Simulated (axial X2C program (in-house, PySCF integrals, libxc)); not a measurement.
# All-electron X2C curves of GaCa, part 2 of 2

Computed with an in-house X2C program for linear molecules on PySCF integrals; all-electron X2C, Ga dyall-cv3z, Ca dyall-cv3z.

## (9) PBE0, 2c

State followed: Ω = 1/2 (excess of +ω over −ω: ω = 1/2). The scan is laid around 3.108 Å, a first estimate of the minimum, and this SCF restarts from the orbitals of the search.

Output at 3.108 Å:

```text
two-component X2C + atomic mean field  PBE0
basis functions 213  fitting functions 967  grid points 5805
iter        total energy     max residual
   1      -2623.203558349     3.21e-05
   2      -2623.203558357     1.40e-05
converged
one-electron -3849.25973969  Coulomb 1233.22597148  exact exchange -27.46270711  xc functional -84.48890759  nuclear repulsion 105.56302148  atomic mean-field constant -0.78119694
```

Along the bond, energies from the lowest point:

```csv
R (Å),E (eV),μ (D),HOMO (eV),LUMO (eV),iterations
2.704,0.2463,1.89,-4.14,-2.54,38
2.828,0.0999,2.03,-4.01,-2.44,26
2.921,0.0383,2.11,-3.92,-2.37,21
3.015,0.0075,2.17,-3.85,-2.31,18
3.108,0.0000,2.22,-3.78,-2.26,2
3.217,0.0128,2.25,-3.72,-2.20,16
3.326,0.0415,2.26,-3.66,-2.16,15
3.465,0.0930,2.25,-3.61,-2.11,15
3.636,0.1661,2.19,-3.57,-2.10,18
```

Dipoles are positive if Ca is the positive end.

Outer spinors at the reference distance:

| ω | occupied | ε (eV) | atomic character | λ mixture |
| --- | --- | --- | --- | --- |
| -3/2 | yes | -30.15 | 100% Ca p | 100% π |
| 3/2 | yes | -30.13 | 100% Ca p | 100% π |
| -1/2 | yes | -30.12 | 100% Ca p | 69% σ, 31% π |
| 1/2 | yes | -30.08 | 100% Ca p | 80% σ, 20% π |
| 3/2 | yes | -22.05 | 100% Ga d | 85% δ, 15% π |
| 1/2 | yes | -22.02 | 100% Ga d | 66% π, 34% σ |
| -3/2 | yes | -22.01 | 100% Ga d | 78% δ, 22% π |
| -1/2 | yes | -22.00 | 100% Ga d | 54% π, 46% σ |
| -5/2 | yes | -21.62 | 100% Ga d | 100% δ |
| -3/2 | yes | -21.59 | 100% Ga d | 78% π, 22% δ |
| -1/2 | yes | -21.58 | 100% Ga d | 54% σ, 46% π |
| 1/2 | yes | -21.57 | 100% Ga d | 66% σ, 34% π |
| 5/2 | yes | -21.57 | 100% Ga d | 100% δ |
| 3/2 | yes | -21.56 | 100% Ga d | 85% π, 15% δ |
| -1/2 | yes | -10.13 | 78% Ga s, 9% Ca p, 7% Ca s | 100% σ |
| 1/2 | yes | -9.09 | 78% Ga s, 8% Ca p, 7% Ca s | 100% σ |
| -1/2 | yes | -4.62 | 49% Ga p, 43% Ca s, 5% Ga s | 100% σ |
| 1/2 | yes | -4.41 | 70% Ca s, 18% Ga p, 9% Ca p | 100% σ |
| 1/2 | yes | -3.78 | 71% Ga p, 14% Ca d, 13% Ca p | 100% π |
| -3/2 | no | -2.26 | 66% Ga p, 18% Ca p, 14% Ca d | 100% π |
| -1/2 | no | -1.98 | 38% Ca s, 24% Ga p, 24% Ca p | 100% σ |
| -1/2 | no | -1.62 | 54% Ga p, 37% Ca p, 8% Ca d | 100% π |
| 1/2 | no | -1.60 | 55% Ga p, 26% Ca p, 8% Ca d | 100% σ |

PBE0 fields in the half plane through the axis: z from -2.4 to 5.4 Å across, distance from the axis 0.15 to 2.25 Å upwards; Ga lies at z = 0 and Ca at z = 3.108 Å; the ELF is damped to zero where the density is low.

log10 density (e/bohr³). Ten even steps from '0' (-4.06 ) to '9' (1.37 ):
```
000111122222222222222221111
001122222222222222222222211
011222333333333333333222221
112233344433333333333332221
112334444444333344444333222
122344555554444445665433322
123345577755444456776543322
123345689865444567987543322
```

ELF. Ten even steps from ' ' (0.00 ) to '@' (0.97 ):
```
        ..::::--::::::::::--++**########%%%%%%%%##++::
    ..::--==========------++**####**++++**%%@@@@@@%%++
  ..::==++******++++======++****==::....::==##@@@@@@%%
  ::==**####****++++++++++****--..        ..==%%@@@@@@
..==**####**++------==++****==..  ..----..  ..==%%@@@@
::++##%%##++::..::..::==****::..--##%%%%**::..::##@@@@
--**##%%**--::++**++..::++++....##@@**##%%**....++@@@@
--**%%%%++::--##::##--..==++..::%%++%%++%%%%::..==@@@@
```

Re = 3.097 Å, ωe = 148.3 cm⁻¹, ωexe = 0.85 cm⁻¹, Be = 0.06947 cm⁻¹, De = 0.626 eV, μ = 2.21 D.

## (10) HF, 2c

The SCF at the reference distance of 3.108 Å:

```text
two-component X2C + atomic mean field  HF
basis functions 213  fitting functions 967  grid points 5805
iter        total energy     max residual
   1      -2621.102772109     2.81e-01
   2      -2621.133315980     1.29e-02
   3      -2621.136650493     3.37e-02
   4      -2621.139053752     1.79e-02
   5      -2621.140734872     6.71e-03
   6      -2621.141189450     7.49e-03
   7      -2621.141378338     8.97e-04
   8      -2621.141403736     5.36e-04
   9      -2621.141413073     3.97e-04
  10      -2621.141414637     1.32e-04
  11      -2621.141415480     1.20e-04
  12      -2621.141415868     1.10e-04
  13      -2621.141416214     6.91e-05
  14      -2621.141416564     6.57e-05
  15      -2621.141417103     1.32e-04
  16      -2621.141417882     1.71e-04
  17      -2621.141418779     1.33e-04
  18      -2621.141419378     5.12e-05
  19      -2621.141419586     2.37e-05
  20      -2621.141419627     1.67e-05
  21      -2621.141419635     6.87e-06
  22      -2621.141419636     1.83e-06
converged
one-electron -3849.29299348  Coulomb 1233.38492738  exact exchange -110.01517808  xc functional 0.00000000  nuclear repulsion 105.56302148  atomic mean-field constant -0.78119694
```

No constants are quoted: the solution changes its character somewhere along the scan, so the fit is set aside.

## (11) TPSSh, 2c

Output at 3.108 Å:

```text
two-component X2C + atomic mean field  TPSSh
basis functions 213  fitting functions 967  grid points 5805
iter        total energy     max residual
   1      -2623.613643615     5.67e-02
   2      -2623.614511661     1.10e-02
   3      -2623.614932077     1.89e-02
   4      -2623.615115384     1.38e-03
   5      -2623.615119466     2.15e-03
   6      -2623.615133990     4.54e-04
   7      -2623.615135175     1.29e-04
   8      -2623.615136002     1.76e-04
   9      -2623.615136164     4.37e-05
  10      -2623.615136250     3.95e-05
  11      -2623.615136288     9.84e-06
  12      -2623.615136295     8.20e-06
converged
one-electron -3848.91427483  Coulomb 1232.85957036  exact exchange -10.98213124  xc functional -101.36012513  nuclear repulsion 105.56302148  atomic mean-field constant -0.78119694
```

Re = 3.071 Å, ωe = 154.8 cm⁻¹, ωexe = 0.748 cm⁻¹, Be = 0.07066 cm⁻¹, De = 0.661 eV, μ = 2.11 D.

## (12) MP2 and beyond, 2c

Correlated methods: 5 electrons correlated (frozen shells, counted by type: Ga 3 s, 2 p, 1 d; Ca 3 s, 2 p), 313 virtual spinors in MP2, 87 natural virtuals in coupled cluster.

Output of the correlated part at 3.108 Å:

```text
correlated 5  virtual 313  natural virtual 87  E(MP2) -0.055235767  MP2 remainder -0.001249336
iter   CCSD correlation   residual
   1     -0.065093340   1.26e-01
   2     -0.070669574   6.66e-02
   3     -0.072438964   3.96e-02
   4     -0.073488745   2.65e-02
   5     -0.074198655   1.75e-02
   6     -0.074601815   9.38e-03
   7     -0.074739596   4.25e-03
   8     -0.074727596   1.90e-03
   9     -0.074733219   9.76e-04
  10     -0.074728613   5.83e-04
  11     -0.074733380   3.45e-04
  12     -0.074733761   2.15e-04
  13     -0.074734464   1.58e-04
  14     -0.074735409   1.29e-04
  15     -0.074737880   1.01e-04
  16     -0.074738932   6.23e-05
  17     -0.074739127   3.88e-05
  18     -0.074738841   2.57e-05
  19     -0.074738407   1.69e-05
  20     -0.074738115   1.03e-05
  21     -0.074737891   5.77e-06
  22     -0.074737819   2.82e-06
  23     -0.074737781   1.67e-06
  24     -0.074737781   1.09e-06
(T) -0.004119262  T1 0.1124  D1 0.1887  max T2 0.151
```

MP2: No constants are quoted: the reference changes its character somewhere along the scan, so the fit is set aside.

CCSD: No constants are quoted: the reference changes its character somewhere along the scan, so the fit is set aside.

CCSD(T): No constants are quoted: the reference changes its character somewhere along the scan, so the fit is set aside.

## (13) A higher determinant, 2c

State: Ω = 3/2 (excess of +ω over −ω: ω = 3/2).

Output at the reference distance:

```text
two-component X2C + atomic mean field  PBE0
basis functions 213  fitting functions 967  grid points 5805
iter        total energy     max residual
   1      -2623.201564353     2.33e-05
   2      -2623.201564361     1.15e-05
converged
one-electron -3849.21947801  Coulomb 1233.18702661  exact exchange -27.46254766  xc functional -84.48838984  nuclear repulsion 105.56302148  atomic mean-field constant -0.78119694
```

```csv
R (Å),E above the lowest PBE0 point (eV)
2.704,0.301
2.828,0.154
2.921,0.092
3.015,0.061
3.108,0.054
3.217,0.068
3.326,0.098
3.465,0.151
3.636,0.227
```

Re = 3.095 Å, ωe = 150.1 cm⁻¹, ωexe = 0.815 cm⁻¹, Be = 0.06958 cm⁻¹, μ = 2.23 D. Te = 0.05 eV.

## (14) The 2c curves together

Energy (eV) of the followed determinant, 2c, from each level's lowest point:

```csv
R (Å),PBE0,HF (jumps),MP2 (its reference jumps),CCSD (its reference jumps),CCSD(T) (its reference jumps),TPSSh
2.704,0.246,0.639,0.633,n/a,n/a,0.222
2.828,0.100,0.200,0.186,0.217,0.219,0.084
2.921,0.038,0.102,0.092,0.118,0.119,0.028
3.015,0.008,0.042,0.034,0.054,0.055,0.002
3.108,0.000,0.010,0.005,0.018,0.018,0.000
3.217,0.013,0.000,0.000,0.000,0.000,0.019
3.326,0.042,0.008,0.017,0.000,0.001,0.054
3.465,0.093,0.035,0.053,0.014,0.020,0.114
3.636,0.166,0.078,0.095,n/a,n/a,0.198
```

Time for the job: 3.4 min (1 thread of Intel Xeon at 2.60GHz (Ice Lake), shared host); peak memory 0.53 GiB.

## (15) Constants

What follows sums up all 2 parts.

Lowest determinant that the search found at its distance, spin-free: M_S = 1/2, Λ = 1 (beyond closed shells: π+α).

Lowest determinant that the search found at its distance, 2c: Ω = 1/2 (excess of +ω over −ω: ω = 1/2).

| Hamiltonian | level | Re (Å) | ωe (cm⁻¹) | De (eV) | μ (D) |
| --- | --- | --- | --- | --- | --- |
| spin-free | PBE0 | 3.095 | 149.5 | 0.604 | 2.22 |
| spin-free | TPSSh | 3.070 | 155.5 | 0.637 | 2.11 |
| 2c | PBE0 | 3.097 | 148.3 | 0.626 | 2.21 |
| 2c | TPSSh | 3.071 | 154.8 | 0.661 | 2.11 |

Dipoles are positive if Ca is the positive end. No constants: spin-free HF (the solution changes its character somewhere along the scan, so the fit is set aside); spin-free MP2 (the reference changes its character somewhere along the scan, so the fit is set aside); spin-free CCSD (the reference changes its character somewhere along the scan, so the fit is set aside); spin-free CCSD(T) (the reference changes its character somewhere along the scan, so the fit is set aside); 2c HF (the solution changes its character somewhere along the scan, so the fit is set aside); 2c MP2 (the reference changes its character somewhere along the scan, so the fit is set aside); 2c CCSD (the reference changes its character somewhere along the scan, so the fit is set aside); 2c CCSD(T) (the reference changes its character somewhere along the scan, so the fit is set aside). Spin-free ⟨S²⟩ is off its pure value at PBE0 0.99, TPSSh 1.01.

Time per point (s) on 1 thread of Intel Xeon at 2.60GHz (Ice Lake), shared host (2c runs); the times are rough: PBE0 1.6, TPSSh 2.7.

In words: At PBE0, going from spin-free to two-component changes Re by +2 mÅ, ωe by -0.8 %, which is small (part of it comes from the scalar share of the two-electron terms). De moves by +0.02 eV; both De rest on single-determinant atoms, which can miss part of an open shell's spin–orbit lowering.

De refers to Ga + Ca, each in the lowest determinant found, which need not be this curve's own limit. Each curve is one determinant whose occupation by symmetry is held fixed; it was picked as the lowest of a PBE0 search that is not exhaustive. De is counted from the lowest determinant-based energies of the atoms at the same level, without counterpoise correction. Density functionals use the spin component along the axis (collinear). The meta-GGAs lack a current-density term, which matters for open shells with orbital currents, atoms included. The spin-free determinant is spin-contaminated at some levels.

Time and hardware: 13 timed runs behind this (inputs of 2 atoms) took 4.8 to 56 s of wall time each (median 14 s), on one thread of Intel Xeon at 2.6 GHz (Ice Lake). The machines were shared with other jobs, which can slow a run.
